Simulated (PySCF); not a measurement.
**BH₉O₂Si₃: NMR shifts at several levels of theory**

How much do the NMR shifts of BH₉O₂Si₃ (`B[SiH2]O[SiH2]O[SiH3]`) depend on the level of theory, and what does each level cost?

The runs use PySCF 2.14.0, with density-fitted response routines of our own; the level of theory stands in each step. All values are computed, except where a source is named. Atoms are numbered from 0 throughout.

## Step 1: The starting structure

15 atoms, charge 0, multiplicity 1; geometry from: GFN2-xTB.

Bonds of the start (Å): B0–Si1 1.96, Si1–O2 1.64, O2–Si3 1.61, Si3–O4 1.62, O4–Si5 1.62, B0–H6 1.17, B0–H7 1.17, Si1–H8 1.48, Si1–H9 1.47, Si3–H10 1.45, Si3–H11 1.46, Si5–H12 1.46, Si5–H13 1.47, Si5–H14 1.46.

## Step 2: Optimising the geometry at PBE0-D3(BJ)/def2-SVP

What the job is given:

```
{"job": {"xc": "PBE0", "basis": "def2-SVP", "d3": "d3bj", "grid": 1, "kind": "geom"}, "charge": 0, "multiplicity": 1}
B      2.449219     0.942291    -0.091564
Si     1.651436    -0.621726     0.768361
O      0.525325    -1.337647    -0.188009
Si    -0.845517    -1.206832    -1.021501
O     -1.830610    -0.113275    -0.342464
Si    -2.133504     0.972740     0.815389
H      3.343400     1.511520     0.404134
H      2.069479     1.355597    -1.118325
H      0.967658    -0.331841     2.047283
H      2.530581    -1.776434     1.027578
H     -1.503554    -2.499496    -0.933181
H     -0.548593    -0.692494    -2.352501
H     -2.246619     0.284858     2.101450
H     -1.038435     1.948125     0.855645
H     -3.394681     1.572604     0.387032
```

The program printed:

```text
step   0  E = -1048.30637024  max force = 0.016591
step   1  E = -1048.31937848  max force = 0.005089
step   2  E = -1048.31962392  max force = 0.001617
step   3  E = -1048.31972430  max force = 0.001506
step   4  E = -1048.31980368  max force = 0.002406
step   5  E = -1048.31994779  max force = 0.004357
step   6  E = -1048.32008012  max force = 0.002375
step   7  E = -1048.32041716  max force = 0.001691
step   8  E = -1048.32067930  max force = 0.001203
step   9  E = -1048.32114403  max force = 0.001887
step  10  E = -1048.32246142  max force = 0.004896
step  11  E = -1048.32879758  max force = 0.018171
step  12  E = -1048.30889942  max force = 0.014839
step  13  E = -1048.32843500  max force = 0.015535
step  14  E = -1048.33170445  max force = 0.017046
step  15  E = -1048.32699463  max force = 0.028922
step  16  E = -1048.33214725  max force = 0.014727
step  17  E = -1048.33300418  max force = 0.017758
step  18  E = -1048.33533891  max force = 0.016323
step  19  E = -1048.33795676  max force = 0.013095
step  20  E = -1048.34087331  max force = 0.011618
step  21  E = -1048.34381069  max force = 0.010078
step  22  E = -1048.34716618  max force = 0.008028
step  23  E = -1048.34917789  max force = 0.005303
step  24  E = -1048.34911700  max force = 0.014301
step  25  E = -1048.35004363  max force = 0.005258
step  26  E = -1048.35033631  max force = 0.006553
step  27  E = -1048.35074691  max force = 0.004994
step  28  E = -1048.35080130  max force = 0.006147
step  29  E = -1048.35105181  max force = 0.002657
step  30  E = -1048.35125128  max force = 0.002045
step  31  E = -1048.35148728  max force = 0.001934
step  32  E = -1048.35165985  max force = 0.003202
step  33  E = -1048.35178669  max force = 0.003736
step  34  E = -1048.35200247  max force = 0.001899
step  35  E = -1048.35242951  max force = 0.005935
step  36  E = -1048.35305929  max force = 0.004008
step  37  E = -1048.35306389  max force = 0.007144
step  38  E = -1048.35301898  max force = 0.006194
step  39  E = -1048.35347149  max force = 0.002676
step  40  E = -1048.35355407  max force = 0.001879
step  41  E = -1048.35363169  max force = 0.002215
step  42  E = -1048.35372736  max force = 0.002252
step  43  E = -1048.35381298  max force = 0.001087
step  44  E = -1048.35388555  max force = 0.001419
step  45  E = -1048.35390606  max force = 0.002367
optimisation not converged
```

It took 8.7 min on 1 thread, shared host.

Along the way: (not every step is listed)

```
step  energy from step 0 (eV)  largest force component (eV/Å)
   0                   0.0000                          0.8531
   1                  -0.3540                          0.2617
   2                  -0.3607                          0.0831
   3                  -0.3634                          0.0774
   4                  -0.3655                          0.1237
   5                  -0.3695                          0.2240
   6                  -0.3731                          0.1221
   7                  -0.3822                          0.0870
   8                  -0.3894                          0.0619
  11                  -0.6103                          0.9344
  14                  -0.6894                          0.8765
  17                  -0.7247                          0.9132
  20                  -0.9389                          0.5974
  23                  -1.1649                          0.2727
  26                  -1.1964                          0.3370
  29                  -1.2158                          0.1366
  32                  -1.2324                          0.1647
  35                  -1.2533                          0.3052
  38                  -1.2694                          0.3185
  40                  -1.2839                          0.0966
  41                  -1.2860                          0.1139
  42                  -1.2887                          0.1158
  43                  -1.2910                          0.0559
  44                  -1.2930                          0.0730
  45                  -1.2935                          0.1217
```

Close pairs (by a distance rule), those that changed most:

```
   bond  before (Å)  after (Å)  change (Å)
 B0–Si5       4.672      2.142      -2.530
 B0–H13       3.751      1.241      -2.511
Si5–H13       1.467      1.785      +0.318
  B0–H7       1.170      1.233      +0.063
 B0–Si1       1.955      2.012      +0.057
 Si3–O4       1.621      1.673      +0.052
 Si1–O2       1.642      1.689      +0.047
  B0–H6       1.170      1.208      +0.038
```

The final coordinates are the input of the step that follows.

The optimisation stopped before it met its thresholds, so this geometry is not quite a stationary point, and what follows inherits that.

```
                         at the end point                value
  point group (found at 0.08 Å tolerance)                   C1
rotational constants (GHz, main isotopes)  2.265, 1.824, 1.062
                        dipole moment (D)                 1.38
```

The optimised geometry no longer has the bonds of the starting formula, so what follows describes that rearranged structure.

## Step 3: Nuclear shieldings: HF/pcSseg-1

What the job is given:

```
{"job": {"kind": "nmr", "xc": "HF", "basis": "pcSseg-1", "pop": false}, "charge": 0, "multiplicity": 1}
B      0.755112     1.132864     0.827250
Si     1.736499    -0.611298     0.617395
O      0.631567    -1.686549    -0.071152
Si    -0.806292    -1.633733    -0.869278
O     -1.492057    -0.120973    -0.670864
Si    -1.298704     1.243952     0.230661
H      1.186251     2.120596     1.372233
H      0.480694     1.358929    -0.353606
H      2.195291    -1.215375     1.904574
H      2.922992    -0.517180    -0.289073
H     -1.726823    -2.648360    -0.294149
H     -0.610266    -1.837337    -2.328347
H     -2.287186     1.261121     1.348994
H     -0.181694     0.681989     1.504325
H     -1.508910     2.480060    -0.568750
```

With the program's defaults for keys left out, this is: GIAO HF/pcSseg-1 NMR shielding, non-relativistic, gas phase.

The program printed:

```text
final grid: 117752 points
cycle   1  E = -1046.3498183824  dE =  7.084e-01  |g| = 7.794e-01  |ddm| = 3.431e+00
cycle   2  E = -1046.4561226714  dE = -1.063e-01  |g| = 4.784e-01  |ddm| = 8.860e-01
cycle   3  E = -1046.4965208465  dE = -4.040e-02  |g| = 7.201e-02  |ddm| = 3.522e-01
cycle   4  E = -1046.4983798049  dE = -1.859e-03  |g| = 1.348e-02  |ddm| = 1.206e-01
cycle   5  E = -1046.4984493777  dE = -6.957e-05  |g| = 3.045e-03  |ddm| = 2.580e-02
cycle   6  E = -1046.4984553599  dE = -5.982e-06  |g| = 1.145e-03  |ddm| = 8.567e-03
cycle   7  E = -1046.4984559719  dE = -6.120e-07  |g| = 4.784e-04  |ddm| = 2.482e-03
cycle   8  E = -1046.4984560821  dE = -1.101e-07  |g| = 9.958e-05  |ddm| = 1.182e-03
cycle   9  E = -1046.4984560900  dE = -7.963e-09  |g| = 2.806e-05  |ddm| = 3.650e-04
cycle  10  E = -1046.4984560907  dE = -6.635e-10  |g| = 6.282e-06  |ddm| = 1.123e-04
converged SCF energy = -1046.4984560907

GIAO shielding tensors (ppm)
atom      isotropic    diamagn.    paramagn.     s11        s22        s33       span
  0 B      163.377     203.074     -39.696    144.812    151.243    194.077     49.265
  1 Si     407.303     874.699    -467.396    350.313    406.899    464.699    114.387
  2 O      300.632     404.025    -103.393    260.994    287.487    353.415     92.421
  3 Si     436.090     874.969    -438.879    416.309    440.763    451.197     34.888
  4 O      290.076     404.945    -114.869    251.743    270.381    348.103     96.360
  5 Si     440.239     873.240    -433.001    387.589    433.450    499.678    112.089
  6 H       31.924      30.538       1.386     28.010     28.240     39.521     11.511
  7 H       30.003      35.884      -5.881     28.059     30.388     31.563      3.504
  8 H       26.831      28.523      -1.691     23.518     24.930     32.047      8.529
  9 H       26.769      28.692      -1.923     23.544     24.847     31.915      8.371
 10 H       27.308      28.348      -1.041     23.978     24.598     33.347      9.369
 11 H       27.296      28.714      -1.418     24.055     24.584     33.250      9.194
 12 H       26.506      28.375      -1.869     23.476     24.407     31.636      8.160
 13 H       30.320      34.840      -4.519     28.399     30.799     31.764      3.365
 14 H       26.444      28.007      -1.563     23.353     24.206     31.773      8.419
```

Run time: 15 s. Hardware: 1 thread, shared host.

Shifts follow as δ = σ(reference) − σ, with reference shieldings (ppm) from runs at the same level and on the same kind of geometry: ¹H TMS 31.69, ²⁹Si TMS 393.4, ¹⁷O H2O 333.3, ¹¹B BF3·OEt2 115.3. The references are single molecules in the gas phase, so shifts against H2O, NH3, PH3, H3PO4 or CFCl3 are not on the usual liquid scales and can be off by tens of ppm. Each atom is listed at this fixed geometry, with no averaging over motion; a spectrum would average atoms that exchange fast.

```
atoms  σ (ppm)  δ (ppm)
  H14    26.44     5.24
  H12    26.51     5.18
   H9    26.77     4.92
   H8    26.83     4.85
  H11    27.30     4.39
  H10    27.31     4.38
   H7    30.00     1.68
  H13    30.32     1.37
   H6    31.92    -0.24
   B0    163.4    -48.1
  Si1    407.3    -13.9
  Si3    436.1    -42.7
  Si5    440.2    -46.8
   O4    290.1     43.2
   O2    300.6     32.7
```

## Step 4: Shielding tensors: LDA/pcSseg-1

Same as in step 3 but for these lines:

```diff
@@ -1,2 +1,2 @@
-{"job": {"kind": "nmr", "xc": "HF", "basis": "pcSseg-1", "pop": false}, "charge": 0, "multiplicity": 1}
+{"job": {"kind": "nmr", "xc": "LDA", "basis": "pcSseg-1", "pop": false}, "charge": 0, "multiplicity": 1}
 B      0.755112     1.132864     0.827250
```

Method: GIAO LDA/pcSseg-1 NMR shielding, non-relativistic, gas phase.

The program printed:

```text
coarse grid: 13712 points
cycle   1  E = -1044.0993648292  dE =  6.137e-01  |g| = 1.226e+00  |ddm| = 3.645e+00
cycle   2  E = -1042.8321200638  dE =  1.267e+00  |g| = 2.759e+00  |ddm| = 4.430e+00
cycle   3  E = -1044.3496627595  dE = -1.518e+00  |g| = 3.131e-01  |ddm| = 3.884e+00
cycle   4  E = -1044.3707281811  dE = -2.107e-02  |g| = 1.450e-01  |ddm| = 5.717e-01
cycle   5  E = -1044.3762174093  dE = -5.489e-03  |g| = 5.827e-02  |ddm| = 2.070e-01
cycle   6  E = -1044.3768376004  dE = -6.202e-04  |g| = 1.965e-02  |ddm| = 6.799e-02
cycle   7  E = -1044.3769139403  dE = -7.634e-05  |g| = 5.432e-03  |ddm| = 2.387e-02
cycle   8  E = -1044.3769216546  dE = -7.714e-06  |g| = 8.265e-04  |ddm| = 7.160e-03
final grid: 117752 points
cycle   9  E = -1044.4108612241  dE = -1.765e-05  |g| = 1.301e-03  |ddm| = 2.026e-02
cycle  10  E = -1044.4108608354  dE =  3.888e-07  |g| = 1.706e-03  |ddm| = 3.883e-03
cycle  11  E = -1044.4108616777  dE = -8.423e-07  |g| = 4.638e-04  |ddm| = 2.446e-03
cycle  12  E = -1044.4108617148  dE = -3.708e-08  |g| = 1.717e-04  |ddm| = 4.805e-04
cycle  13  E = -1044.4108617205  dE = -5.761e-09  |g| = 3.518e-05  |ddm| = 1.829e-04
cycle  14  E = -1044.4108617208  dE = -2.897e-10  |g| = 1.312e-05  |ddm| = 5.306e-05
converged SCF energy = -1044.4108617208

GIAO shielding tensors (ppm)
atom      isotropic    diamagn.    paramagn.     s11        s22        s33       span
  0 B      154.144     207.164     -53.020    127.714    141.200    193.519     65.805
  1 Si     322.088     880.374    -558.285    252.047    295.461    418.756    166.709
  2 O      260.992     399.827    -138.835    187.070    244.124    351.782    164.712
  3 Si     344.694     880.478    -535.783    320.606    356.677    356.799     36.193
  4 O      251.490     401.206    -149.716    196.944    215.571    341.955    145.012
  5 Si     351.634     879.291    -527.658    293.336    318.564    443.001    149.664
  6 H       30.937      29.382       1.555     27.096     27.455     38.259     11.163
  7 H       27.427      35.463      -8.035     25.630     27.294     29.359      3.729
  8 H       24.826      27.620      -2.794     21.670     23.369     29.440      7.771
  9 H       24.702      27.805      -3.104     21.692     23.196     29.217      7.525
 10 H       25.229      27.493      -2.264     22.214     22.550     30.923      8.709
 11 H       25.182      27.926      -2.743     22.272     22.521     30.754      8.482
 12 H       24.257      27.817      -3.559     21.660     22.411     28.701      7.041
 13 H       27.627      34.602      -6.975     25.768     27.129     29.984      4.216
 14 H       24.241      27.494      -3.254     21.576     22.108     29.038      7.461
```

It took 26 s on 1 thread, shared host.

In short: δ B0 -61.2, Si1 -3.7, Si3 -26.3, Si5 -33.3, H14 6.59, H12 6.57 ppm.

## Step 5: Shielding tensors: PBE/pcSseg-1

Same as in step 4 but for these lines:

```diff
@@ -1,2 +1,2 @@
-{"job": {"kind": "nmr", "xc": "LDA", "basis": "pcSseg-1", "pop": false}, "charge": 0, "multiplicity": 1}
+{"job": {"kind": "nmr", "xc": "PBE", "basis": "pcSseg-1", "pop": false}, "charge": 0, "multiplicity": 1}
 B      0.755112     1.132864     0.827250
```

Method: GIAO PBE/pcSseg-1 NMR shielding, non-relativistic, gas phase.

The program printed:

```text
coarse grid: 13712 points
cycle   1  E = -1048.2608863858  dE =  6.092e-01  |g| = 1.223e+00  |ddm| = 3.649e+00
cycle   2  E = -1047.0808166563  dE =  1.180e+00  |g| = 2.679e+00  |ddm| = 4.259e+00
cycle   3  E = -1048.5118783377  dE = -1.431e+00  |g| = 3.034e-01  |ddm| = 3.735e+00
cycle   4  E = -1048.5328220495  dE = -2.094e-02  |g| = 1.332e-01  |ddm| = 5.585e-01
cycle   5  E = -1048.5374685896  dE = -4.647e-03  |g| = 5.466e-02  |ddm| = 1.933e-01
cycle   6  E = -1048.5380401241  dE = -5.715e-04  |g| = 1.727e-02  |ddm| = 6.368e-02
cycle   7  E = -1048.5380992667  dE = -5.914e-05  |g| = 5.101e-03  |ddm| = 2.168e-02
cycle   8  E = -1048.5381062626  dE = -6.996e-06  |g| = 6.567e-04  |ddm| = 6.665e-03
final grid: 117752 points
cycle   9  E = -1048.6093759229  dE =  2.357e-06  |g| = 1.579e-02  |ddm| = 2.704e-02
cycle  10  E = -1048.6092126373  dE =  1.633e-04  |g| = 3.344e-02  |ddm| = 4.117e-02
cycle  11  E = -1048.6094200187  dE = -2.074e-04  |g| = 1.969e-03  |ddm| = 3.039e-02
cycle  12  E = -1048.6094208885  dE = -8.699e-07  |g| = 4.983e-04  |ddm| = 2.616e-03
cycle  13  E = -1048.6094209655  dE = -7.698e-08  |g| = 1.445e-04  |ddm| = 7.573e-04
cycle  14  E = -1048.6094209693  dE = -3.808e-09  |g| = 4.585e-05  |ddm| = 1.642e-04
cycle  15  E = -1048.6094209697  dE = -3.838e-10  |g| = 1.098e-05  |ddm| = 5.107e-05
converged SCF energy = -1048.6094209697

GIAO shielding tensors (ppm)
atom      isotropic    diamagn.    paramagn.     s11        s22        s33       span
  0 B      154.352     206.872     -52.520    130.239    141.615    191.202     60.963
  1 Si     342.886     880.019    -537.132    278.164    322.918    427.577    149.414
  2 O      262.450     400.354    -137.903    197.697    244.997    344.657    146.961
  3 Si     369.307     880.135    -510.827    348.627    377.373    381.921     33.295
  4 O      253.461     401.716    -148.255    205.914    218.301    336.168    130.253
  5 Si     373.719     878.879    -505.160    321.099    343.815    456.243    135.144
  6 H       31.321      29.876       1.446     27.575     27.941     38.448     10.872
  7 H       28.043      35.999      -7.956     26.350     27.823     29.956      3.606
  8 H       25.471      28.254      -2.783     22.309     23.978     30.127      7.818
  9 H       25.352      28.464      -3.112     22.334     23.803     29.919      7.585
 10 H       25.855      28.082      -2.228     22.805     23.173     31.586      8.782
 11 H       25.811      28.532      -2.721     22.861     23.141     31.431      8.570
 12 H       24.929      28.382      -3.453     22.327     23.018     29.443      7.116
 13 H       28.266      35.080      -6.814     26.558     27.778     30.462      3.904
 14 H       24.905      28.063      -3.157     22.242     22.733     29.742      7.500
```

Run time: 32 s. Hardware: 1 thread, shared host.

This run: δ B0 -59.6, Si1 -8.3, Si3 -34.7, Si5 -39.1, H14 6.29, H12 6.27 ppm.

## Step 6: Shielding tensors: BLYP/pcSseg-1

Same as in step 5 but for these lines:

```diff
@@ -1,2 +1,2 @@
-{"job": {"kind": "nmr", "xc": "PBE", "basis": "pcSseg-1", "pop": false}, "charge": 0, "multiplicity": 1}
+{"job": {"kind": "nmr", "xc": "BLYP", "basis": "pcSseg-1", "pop": false}, "charge": 0, "multiplicity": 1}
 B      0.755112     1.132864     0.827250
```

Level: GIAO BLYP/pcSseg-1 NMR shielding, non-relativistic, gas phase.

The program printed:

```text
coarse grid: 13712 points
cycle   1  E = -1048.8251715148  dE =  6.260e-01  |g| = 1.326e+00  |ddm| = 3.668e+00
cycle   2  E = -1047.3690633979  dE =  1.456e+00  |g| = 2.949e+00  |ddm| = 4.793e+00
cycle   3  E = -1049.1109808583  dE = -1.742e+00  |g| = 3.361e-01  |ddm| = 4.301e+00
cycle   4  E = -1049.1360308542  dE = -2.505e-02  |g| = 1.586e-01  |ddm| = 6.411e-01
cycle   5  E = -1049.1424910222  dE = -6.460e-03  |g| = 6.535e-02  |ddm| = 2.231e-01
cycle   6  E = -1049.1432961614  dE = -8.051e-04  |g| = 2.027e-02  |ddm| = 7.493e-02
cycle   7  E = -1049.1433759976  dE = -7.984e-05  |g| = 6.162e-03  |ddm| = 2.548e-02
cycle   8  E = -1049.1433863921  dE = -1.039e-05  |g| = 7.264e-04  |ddm| = 8.101e-03
cycle   9  E = -1049.1433865279  dE = -1.358e-07  |g| = 2.499e-04  |ddm| = 1.401e-03
final grid: 117752 points
cycle  10  E = -1049.2130435906  dE = -1.924e-05  |g| = 5.735e-03  |ddm| = 2.297e-02
cycle  11  E = -1049.2130271759  dE =  1.641e-05  |g| = 1.116e-02  |ddm| = 1.259e-02
cycle  12  E = -1049.2130486173  dE = -2.144e-05  |g| = 1.258e-03  |ddm| = 9.852e-03
cycle  13  E = -1049.2130489445  dE = -3.272e-07  |g| = 1.907e-04  |ddm| = 1.742e-03
cycle  14  E = -1049.2130489560  dE = -1.150e-08  |g| = 5.444e-05  |ddm| = 3.419e-04
cycle  15  E = -1049.2130489568  dE = -7.649e-10  |g| = 1.370e-05  |ddm| = 7.776e-05
converged SCF energy = -1049.2130489568

GIAO shielding tensors (ppm)
atom      isotropic    diamagn.    paramagn.     s11        s22        s33       span
  0 B      150.207     205.778     -55.571    125.948    137.603    187.069     61.121
  1 Si     335.992     879.869    -543.876    270.154    320.552    417.271    147.117
  2 O      258.386     401.471    -143.084    198.737    238.871    337.551    138.814
  3 Si     366.892     879.941    -513.049    347.853    373.429    379.395     31.542
  4 O      249.609     402.742    -153.134    205.548    213.777    329.501    123.953
  5 Si     368.758     878.572    -509.813    317.721    339.099    449.455    131.734
  6 H       31.535      29.946       1.589     27.946     28.352     38.308     10.363
  7 H       28.371      36.468      -8.097     26.752     27.996     30.364      3.611
  8 H       25.815      28.585      -2.771     22.653     24.327     30.464      7.811
  9 H       25.698      28.842      -3.144     22.676     24.151     30.267      7.590
 10 H       26.169      28.467      -2.298     23.094     23.497     31.915      8.820
 11 H       26.127      28.930      -2.803     23.148     23.466     31.766      8.618
 12 H       25.266      28.650      -3.384     22.671     23.324     29.802      7.131
 13 H       28.589      35.477      -6.888     26.924     28.072     30.770      3.846
 14 H       25.229      28.308      -3.079     22.582     23.040     30.066      7.484
```

Wall time 32 s (1 thread, shared host).

Key values: δ B0 -57.4, Si1 -12.5, Si3 -43.4, Si5 -45.3, H14 6.13, H12 6.10 ppm.

[end of part 1 of 2]
